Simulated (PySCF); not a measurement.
# C3H5NOSi (SMILES N#CCC(=O)[SiH3]): levels of theory compared

Wanted: a comparison of 6 runs (HF/STO-3G, HF/3-21G, HF/def2-SVP, PBE0/STO-3G, B3LYP/6-31G*, PBE0/def2-SVP) of C3H5NOSi. Input form: a Python script.

Program for the calculation: PySCF 2.14.0.

## Step 1: The system as given

C3H5NOSi: 11 atoms, total charge 0, spin state singlet. As SMILES, `N#CCC(=O)[SiH3]`. The shape is that of a GFN2-xTB optimisation. This is one conformer, not always the lowest.

Bond lengths: N1–C2 1.143 Å, C2–C3 1.435 Å, C3–C4 1.533 Å, C4–O5 1.205 Å, C4–Si6 1.928 Å, C3–H7 1.094 Å, C3–H8 1.094 Å, Si6–H9 1.463 Å, Si6–H10 1.458 Å, Si6–H11 1.458 Å. Some angles: N1–C2–C3 178.6°, C2–C3–C4 110.4°, C3–C4–O5 120.3°, C3–C4–Si6 117.7°, O5–C4–Si6 122.0°, C2–C3–H7 109.0°, C2–C3–H8 109.9°, C4–C3–H7 107.7°, C4–C3–H8 110.4°, C4–Si6–H9 106.9°.

## Step 2: Energy and forces at HF/STO-3G (run 1)

job.py reads:

```python
import pyscf.grad
from pyscf import gto

system = gto.M(
    atom='''
N       -1.967170      -1.834030      -0.072680
C       -1.053250      -1.343360      -0.553210
C        0.079150      -0.696290      -1.152150
C        0.282640       0.695730      -0.543360
O        0.388760       1.661350      -1.256010
Si       0.332870       0.835440       1.378800
H        0.977190      -1.284700      -0.942700
H       -0.064400      -0.621410      -2.234160
H        0.778400      -0.461760       1.887330
H        1.274830       1.903630       1.690050
H       -1.029010       1.145410       1.798100
''',
    max_memory=1860,
    charge=0,
    verbose=4,
    basis='sto-3g',
)

mf = system.RHF()
mf.conv_tol = 1e-10
mf.kernel()
if not mf.converged:
    mf = mf.newton().run(mf.mo_coeff, mf.mo_occ)

e_tot = mf.e_tot
print(f'total energy: {e_tot:.8f} hartree')
grad = mf.Gradients().kernel()
dip = mf.dip_moment()
pop, q = mf.mulliken_pop()
```

Launch:

```sh
$ OMP_NUM_THREADS=1 python job.py
```

Output:

```text
PySCF version 2.14.0

[... 71 lines left out ...]
converged SCF energy = -528.266628931016
total energy: -528.26662893 hartree
[... 11 lines left out ...]
Dipole moment(X, Y, Z, Debye):  2.27888,  0.27333,  0.43154
[... 51 lines left out ...]
charge of   10H =     -0.13504
```

Run time: 4.8 s. Hardware: 1 thread of Intel Xeon at 2.70GHz, shared host; peak memory 0.12 GiB.

## Step 3: Energy and forces at HF/3-21G (run 2)

run.py reads:

```python
import pyscf.grad
from pyscf import gto

molecule = gto.M(
    atom='''
N     -3.717413    -3.465814    -0.137345
C     -1.990354    -2.538582    -1.045415
C      0.149572    -1.315797    -2.177248
C      0.534112     1.314739    -1.026802
O      0.734650     3.139496    -2.373515
Si     0.629033     1.578753     2.605554
H      1.846621    -2.427731    -1.781445
H     -0.121698    -1.174295    -4.221951
H      1.470963    -0.872600     3.566537
H      2.409080     3.597339     3.193732
H     -1.944547     2.164511     3.397917
''',
    basis='3-21g',
    unit='bohr',
    verbose=4,
    max_memory=1860,
)

myscf = molecule.RHF()
myscf.conv_tol = 1e-10
myscf.kernel()
if not myscf.converged:
    myscf = myscf.newton().run(myscf.mo_coeff, myscf.mo_occ)

energy = myscf.e_tot
print(f'total energy: {energy:.8f} hartree')
grad = myscf.Gradients().kernel()
myscf.analyze()
```

Launch:

```sh
$ OMP_NUM_THREADS=1 python run.py
```

Output:

```text
PySCF version 2.14.0

[... 97 lines left out ...]
MO #3   energy= -15.5214060905697  occ= 2
[... 12 lines left out ...]
MO #16  energy= -0.704301671425624 occ= 2
[... 12 lines left out ...]
MO #29  energy= 0.185962121059844  occ= 0
[... 12 lines left out ...]
MO #42  energy= 0.604549600550102  occ= 0
[... 12 lines left out ...]
MO #55  energy= 1.35249585951097   occ= 0
[... 12 lines left out ...]
MO #68  energy= 3.47934173427578   occ= 0
[... 82 lines left out ...]
Dipole moment(X, Y, Z, Debye):  2.62459, -0.37548,  0.33002
```

Wall time 6.3 s (1 thread of Intel Xeon at 2.70GHz, shared host); peak memory 0.14 GiB.

## Step 4: Energy and forces at HF/def2-SVP (run 3)

calc.py reads:

```python
import pyscf.grad
from pyscf import gto

mol = gto.M(
    atom='''
N   -1.967170  -1.834030  -0.072680
C   -1.053250  -1.343360  -0.553210
C    0.079150  -0.696290  -1.152150
C    0.282640   0.695730  -0.543360
O    0.388760   1.661350  -1.256010
Si   0.332870   0.835440   1.378800
H    0.977190  -1.284700  -0.942700
H   -0.064400  -0.621410  -2.234160
H    0.778400  -0.461760   1.887330
H    1.274830   1.903630   1.690050
H   -1.029010   1.145410   1.798100
''',
    basis='def2-svp',
    max_memory=1860,
    charge=0,
    verbose=4,
    spin=0,
)

hf = mol.RHF()
hf.conv_tol = 1e-10
hf.kernel()
if not hf.converged:
    hf = hf.newton().run(hf.mo_coeff, hf.mo_occ)

energy = hf.e_tot
print('Final energy', energy)
grad = hf.Gradients().kernel()
hf.analyze()
```

Launch:

```sh
$ OMP_NUM_THREADS=1 python calc.py
```

Output:

```text
PySCF version 2.14.0

[... 102 lines left out ...]
MO #8   energy= -4.26122868815505  occ= 2
[... 20 lines left out ...]
MO #29  energy= 0.161089632536312  occ= 0
[... 20 lines left out ...]
MO #50  energy= 0.743246628584699  occ= 0
[... 20 lines left out ...]
MO #71  energy= 1.39693106382832   occ= 0
[... 20 lines left out ...]
MO #92  energy= 2.28536247061569   occ= 0
[... 20 lines left out ...]
MO #113 energy= 4.00004754428591   occ= 0
[... 127 lines left out ...]
Dipole moment(X, Y, Z, Debye):  2.71459, -0.35643,  0.45884
```

Run time: 32 s. Hardware: 1 thread of Intel Xeon at 2.70GHz, shared host; peak memory 0.28 GiB.

Runs 4 to 5 aren't shown in full; the table further down has their settings and results.

## Step 5: Energy and forces at PBE0/def2-SVP (run 6)

run.py reads:

```python
from pyscf import gto, dft

mol = gto.Mole()
mol.atom = '''
N       -1.967170      -1.834030      -0.072680
C       -1.053250      -1.343360      -0.553210
C        0.079150      -0.696290      -1.152150
C        0.282640       0.695730      -0.543360
O        0.388760       1.661350      -1.256010
Si       0.332870       0.835440       1.378800
H        0.977190      -1.284700      -0.942700
H       -0.064400      -0.621410      -2.234160
H        0.778400      -0.461760       1.887330
H        1.274830       1.903630       1.690050
H       -1.029010       1.145410       1.798100
'''
mol.verbose = 4
mol.basis = 'def2-svp'
mol.max_memory = 1860
mol.build()

mf = dft.RKS(mol)
mf.xc = 'pbe0'
mf.conv_tol = 1e-10
mf.grids.level = 5
mf.kernel()
if not mf.converged:
    mf = mf.newton().run(mf.mo_coeff, mf.mo_occ)

etot = mf.e_tot
print('E = %.10f Eh' % etot)
grad = mf.nuc_grad_method().kernel()
dip = mf.dip_moment()
pop, q = mf.mulliken_pop()
```

Launch:

```sh
$ OMP_NUM_THREADS=1 python run.py
```

Output:

```text
PySCF version 2.14.0

[... 80 lines left out ...]
converged SCF energy = -536.061401897342
[... 13 lines left out ...]
Dipole moment(X, Y, Z, Debye):  2.57114, -0.08860,  0.15494
[... 125 lines left out ...]
charge of   10H =     -0.02580
```

It took 92 s on 1 thread of Intel Xeon at 2.70GHz, shared host; peak memory 1.2 GiB.

## Step 6: The series

```csv
run,level,integration grid,energy (Eh),dipole moment (D),HOMO energy (eV),LUMO energy (eV),wall time
1,HF/STO-3G,–,-528.266629,2.34,-8.20,7.44,4.8 s
2,HF/3-21G,–,-531.809093,2.67,-10.80,2.93,6.3 s
3,HF/def2-SVP,–,-534.443964,2.78,-11.14,2.47,32 s
4,PBE0/STO-3G,5,-529.828946,2.36,-4.33,2.00,26 s
5,B3LYP/6-31G* (spherical functions),5,-536.741144,2.59,-7.04,-1.74,81 s
6,PBE0/def2-SVP,5,-536.061402,2.58,-7.46,-1.74,92 s
```

## Step 7: What came out

```
                       quantity          value
            run 6: total energy  -536.06140 Eh
           run 6: dipole moment         2.58 D
             run 6: HOMO energy       -7.46 eV
             run 6: LUMO energy       -1.74 eV
           run 6: HOMO–LUMO gap        5.73 eV
run 6: largest force on an atom     1.919 eV/Å
```

**Reading.** The dipole moment (its size) runs from 2.34 D (HF/STO-3G) to 2.78 D (HF/def2-SVP). The HOMO–LUMO gap runs from 5.30 eV (B3LYP/6-31G*) to 15.64 eV (HF/STO-3G). The two ends differ in method and basis. Totals of different functionals can't be ranked against each other. In runs 1, 4 the basis is minimal, so the values are rough. All runs together took 4 min, the longest 92 s.
